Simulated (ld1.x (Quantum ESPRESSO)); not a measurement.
# A TM potential for bromine, from input to tests

Task: generate the file, and judge it by its errors in other configurations, its logarithmic derivatives, its ghosts and its cutoff.

Program: ld1.x (Quantum ESPRESSO) 7.5. Reference atom: PBEsol, scalar-relativistic, spherical and spin-unpolarised. All values are calculated.

## Step 1: The design

The settings as typed:

```
element                        : bromine (Br, Z = 35)
type                           : norm-conserving Troullier–Martins (Kleinman–Bylander form)
frozen core                    : [Ne]
valence charge                 : 25
reference configuration        : 3s2 3p6 3d10 4s2 4p5
partial waves                  : 3p (bound): rc 0.65 bohr; 3d (bound): rc 0.85 bohr; 3s (bound): rc 0.70 bohr
occupied shells without a wave : 4p, 4s
local potential                : the s channel
core correction                : not asked for
```

The outer shells as boxes (Hund's rule for the drawing; the calculation is spin-unpolarised):

```
[Ne] core
3s [↑↓]
3p [↑↓][↑↓][↑↓]
3d [↑↓][↑↓][↑↓][↑↓][↑↓]
4s [↑↓]
4p [↑↓][↑↓][↑ ]
```

The nodes and maxima of the atom's own shells, from an earlier all-electron run, set the scale for the radii.

All-electron outer shells of the reference configuration (PBEsol, scalar-relativistic, ld1.x):

| shell | level (eV) | outermost node (bohr) | outermost maximum (bohr) |
| --- | --- | --- | --- |
| 2s | -1731.82 | 0.06 | 0.16 |
| 2p | -1527.86 | – | 0.13 |
| 3s | -237.63 | 0.23 | 0.48 |
| 3p | -173.26 | 0.21 | 0.48 |
| 3d | -66.71 | – | 0.43 |
| 4s | -20.13 | 0.67 | 1.41 |
| 4p | -7.85 | 0.70 | 1.66 |

## Step 2: Generation

Br.in

```
 &input
   title='Br', zed=35., rel=1, dft='PBESOL', iswitch=3,
   config='[Ar] 3d10 4s2 4p5',
   nld=3, rlderiv=0.95, eminld=-19.0, emaxld=5.0, deld=0.04
 /
 &inputp
   pseudotype=2, tm=.true., lloc=0,
   nlcc=.false.,
   file_pseudopw='Br.UPF', file_wfcaegen='ae.wfc', file_wfcncgen='nc.wfc', file_beta='beta', file_chi='chi'
 /
3
3P  2  1   6.00   0.00  0.65  0.65  0.0
3D  3  2  10.00   0.00  0.85  0.85  0.0
3S  1  0   2.00   0.00  0.70  0.70  0.0
 &test
   configts(1)='3s2 3p6 3d10 4s2 4p5'
 /
```

Launch:

```bash
$ ld1.x < Br.in > Br.out
```

What the program wrote to Br.out (without the banner and most projector matrices):

```text
     Program LD1 v.7.5
     --------------------------- All-electron run ----------------------------

     Br
     scalar relativistic calculation

     atomic number is 35.00
     dft =PBESOL   lsd =0 sic =0 latt =0  beta=0.20 tr2=1.0E-14
     Exchange-correlation= PBESOL
                           (   1   4  10   8   0   0   0)
     mesh =1213 r(mesh) =  98.95369 a.u. xmin = -7.00 dx = 0.01250
     1 Ry =  13.60569312 eV, c = 137.03599908

     n l     nl                  e(Ry)          e(Ha)          e(eV)
     1 0     1S 1( 2.00)      -978.1205      -489.0602    -13308.0068
     2 0     2S 1( 2.00)      -127.2866       -63.6433     -1731.8218
     2 1     2P 1( 6.00)      -112.2954       -56.1477     -1527.8567
     3 0     3S 1( 2.00)       -17.4656        -8.7328      -237.6322
     3 1     3P 1( 6.00)       -12.7341        -6.3670      -173.2562
     3 2     3D 1(10.00)        -4.9033        -2.4516       -66.7125
     4 0     4S 1( 2.00)        -1.4798        -0.7399       -20.1335
     4 1     4P 1( 5.00)        -0.5773        -0.2887        -7.8550

     final scf error:  7.3E-15 reached in  39 iterations

     Etot =   -5209.380599 Ry,   -2604.690299 Ha,  -70877.233786 eV

     Ekin =    5321.606074 Ry,    2660.803037 Ha,   72404.139159 eV
     Encl =  -12565.313761 Ry,   -6282.656881 Ha, -170959.803029 eV
     Eh   =    2215.008365 Ry,    1107.504183 Ha,   30136.724081 eV
     Exc  =    -180.681276 Ry,     -90.340638 Ha,   -2458.293996 eV

     normalization and overlap integrals

     s(1S/1S) =  1.000000  <r> =   0.0428  <r2> =    0.0025  r(max) =   0.0279
     s(2S/2S) =  1.000000  <r> =   0.1897  <r2> =    0.0424  r(max) =   0.1584
     s(2P/2P) =  1.000000  <r> =   0.1655  <r2> =    0.0335  r(max) =   0.1280
     s(3S/3S) =  1.000000  <r> =   0.5519  <r2> =    0.3504  r(max) =   0.4817
     s(3P/3P) =  1.000000  <r> =   0.5645  <r2> =    0.3734  r(max) =   0.4817
     s(3D/3D) =  1.000000  <r> =   0.5906  <r2> =    0.4330  r(max) =   0.4305
     s(4S/4S) =  1.000000  <r> =   1.6743  <r2> =    3.2196  r(max) =   1.4115
     s(4P/4P) =  1.000000  <r> =   2.1020  <r2> =    5.2139  r(max) =   1.6606

     ------------------------ End of All-electron run ------------------------

     --------------------- Generating NC pseudopotential ---------------------

      Generating local pot.: lloc=0, matching radius rcloc =   0.7000

      Wfc   3P  rcut= 0.650  Using Troullier-Martins method

      Wfc   3D  rcut= 0.856  Using Troullier-Martins method

     ------------------- End of pseudopotential generation -------------------

     [... the all-electron block is printed once more ...]


     Computing logarithmic derivative in   0.95211
     Computing logarithmic derivative in   0.95211
     Computing the partial wave expansion
       no projector for channel:   0
     R is outside the sphere for l=    1 j= 0.00
     R is outside the sphere for l=    2 j= 0.00

     ---------------------- Testing the pseudopotential ----------------------

     Br
     scalar relativistic calculation

     atomic number is 35.00   valence charge is 25.00
     dft =PBESOL   lsd =0 sic =0 latt =0  beta=0.20 tr2=1.0E-14
     mesh =1213 r(mesh) =  98.95369 xmin = -7.00 dx = 0.01250

     n l     nl             e AE (Ry)        e PS (Ry)    De AE-PS (Ry)
     1 0     3S   1( 2.00)      -17.46564      -17.46591        0.00027
     2 1     3P   1( 6.00)      -12.73409      -12.73456        0.00047
     3 2     3D   1(10.00)       -4.90328       -4.90336        0.00007
     2 0     4S   1( 2.00)       -1.47978       -1.55106        0.07128  !
     3 1     4P   1( 5.00)       -0.57733       -0.59211        0.01478  !

     eps = 7.5E-15  iter =106

     Etot =   -5209.380599 Ry,   -2604.690299 Ha,  -70877.233786 eV
     Etotps =  -827.558321 Ry,    -413.779161 Ha,  -11259.504561 eV

     Ekin =     501.038107 Ry,     250.519053 Ha,    6816.970721 eV
     Encl =   -1736.276450 Ry,    -868.138225 Ha,  -23623.244551 eV
     Ehrt =     680.196504 Ry,     340.098252 Ha,    9254.544892 eV
     Ecxc =     -60.966295 Ry,     -30.483148 Ha,    -829.488707 eV
     Epseu=    -211.550186 Ry,    -105.775093 Ha,   -2878.286917 eV

     ---------------------- End of pseudopotential test ----------------------
```

Run time: 5.1 s. Hardware: 1 thread of Intel Xeon 6975P-C, shared host. (Generation and the later configuration tests together.)

All-electron and pseudo partial waves u(r) = r·R(r), from the program's wave files:

```
r (bohr)    3p AE   3p PS   3d AE   3d PS
   0.042  -0.4166  0.0272  0.0330  0.0061
   0.085  -0.7594  0.1092  0.1735  0.0480
   0.128  -0.6980  0.2399  0.3888  0.1519
   0.170  -0.3746  0.4050  0.6184  0.3203
   0.212   0.0508  0.5947  0.8301  0.5421
   0.255   0.4800  0.7989  1.0086  0.7942
   0.298   0.8427  0.9966  1.1417  1.0338
   0.340   1.1108  1.1672  1.2287  1.2230
   0.382   1.2927  1.3020  1.2778  1.3486
   0.425   1.4002  1.3939  1.2954  1.4076
   0.467   1.4419  1.4353  1.2872  1.4063
   0.510   1.4351  1.4319  1.2593  1.3619
   0.552   1.3931  1.3923  1.2181  1.2937
   0.595   1.3253  1.3253  1.1661  1.2135
   0.638   1.2416  1.2416  1.1076  1.1325
   0.680   1.1512  1.1512  1.0468  1.0576
   0.722   1.0574  1.0574  0.9845  0.9878
   0.765   0.9613  0.9613  0.9204  0.9210
   0.807   0.8702  0.8702  0.8589  0.8589
   0.850   0.7813  0.7813  0.7976  0.7976
   0.892   0.7000  0.7000  0.7401  0.7401
   0.935   0.6229  0.6229  0.6839  0.6839
   0.977   0.5539  0.5539  0.6320  0.6320
   1.020   0.4895  0.4895  0.5820  0.5820
   1.062   0.4329  0.4329  0.5362  0.5362
   1.105   0.3807  0.3807  0.4925  0.4925
```

[end of part 1 of 2]
